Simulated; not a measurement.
Debugging the interaction energy of a dimer with the counterpoise correction of BI (Python API).

`dimer_bi.py`
```python
"""Binding of a BI dimer at a trial geometry."""

import dft as az
import numpy as np

FIRST = [
    ("B", (0.0, 0.0, -1.0625)),
    ("I", (0.0, 0.0, 1.0625)),
]
SECOND = [
    ("B", (-2.8423, 2.1502, -2.4041)),
    ("I", (-4.0898, 0.8723, -1.2524)),
]

def energy(atoms, ghosts=()):
    molecule = az.Crystal.molecule()
    for symbol, xyz in atoms:
        molecule = molecule.atom(symbol, xyz)
    calc = (
        molecule.calculation()
        .basis(gaussian="def2-SVP")
        .functional("B3LYP")
        .stress()
    )
    deck = calc.input()
    if ghosts:
        deck = deck.set(az.key.basis.gaussian.ghost_atoms, [{"symbol": s, "position_ang": list(xyz)} for s, xyz in ghosts])
    return az.Session.from_dict(deck).plan().execute().report["free_energy_ev"]


def main() -> None:
    # ghost atoms carry the functions of the partner
    direction = np.array([-0.8253, 0.3598, -0.4353])
    print("shift (A)   counterpoise-corrected interaction (kJ/mol)")
    for shift in (-0.3, 0.0, 0.4, 1.0, 2.0):
        moved = [(s, tuple(np.round(np.array(xyz) + shift * direction, 4))) for s, xyz in SECOND]
        gain = energy(FIRST + moved) - energy(FIRST, moved) - energy(moved, FIRST)
        print(f"{shift:8.2f} {96.485332 * gain:14.3f}")


if __name__ == "__main__":
    main()
```

Output of `python dimer_bi.py`:
```text
shift (A)   counterpoise-corrected interaction (kJ/mol)
Traceback (most recent call last):
  File "dimer_bi.py", line 42, in <module>
    main()
    ~~~~^^
  File "dimer_bi.py", line 37, in main
    gain = energy(FIRST + moved) - energy(FIRST, moved) - energy(moved, FIRST)
           ~~~~~~^^^^^^^^^^^^^^^
  File "dimer_bi.py", line 28, in energy
    return az.Session.from_dict(deck).plan().execute().report["free_energy_ev"]
           ~~~~~~~~~~~~~~~~~~~~^^^^^^
dft.RefusalError: invalid value for `basis.gaussian`: such a run doesn't read output.stress; remove what it names
```

Why does it end like this?

The fault: a molecule has no stress. Mended:

```diff
--- before
+++ after
@@ -22,3 +22,2 @@
         .functional("B3LYP")
-        .stress()
     )
```

After the fix:

Output of `python dimer_bi.py`:
```text
shift (A)   counterpoise-corrected interaction (kJ/mol)
   -0.30          3.801
    0.00          2.429
    0.40          1.621
    1.00          1.014
    2.00          0.398
```

The dimer is a generated trial pose of unrelaxed monomers, not a minimum, so the figure is no binding energy, and the basis set is small. def2 sets replace the cores of elements past krypton by effective core potentials. b3lyp holds the VWN-RPA fit, as in Gaussian; the form of ORCA and Turbomole is b3lyp5. This level lacks the dispersion part of the attraction (electrostatics and induction are there), which can decide the sign where the interaction is weak. The spin state was assumed, and another may lie lower. Run time: 28 s on 1 thread of Arm Neoverse V1 (shared host), peak memory 0.24 GiB.
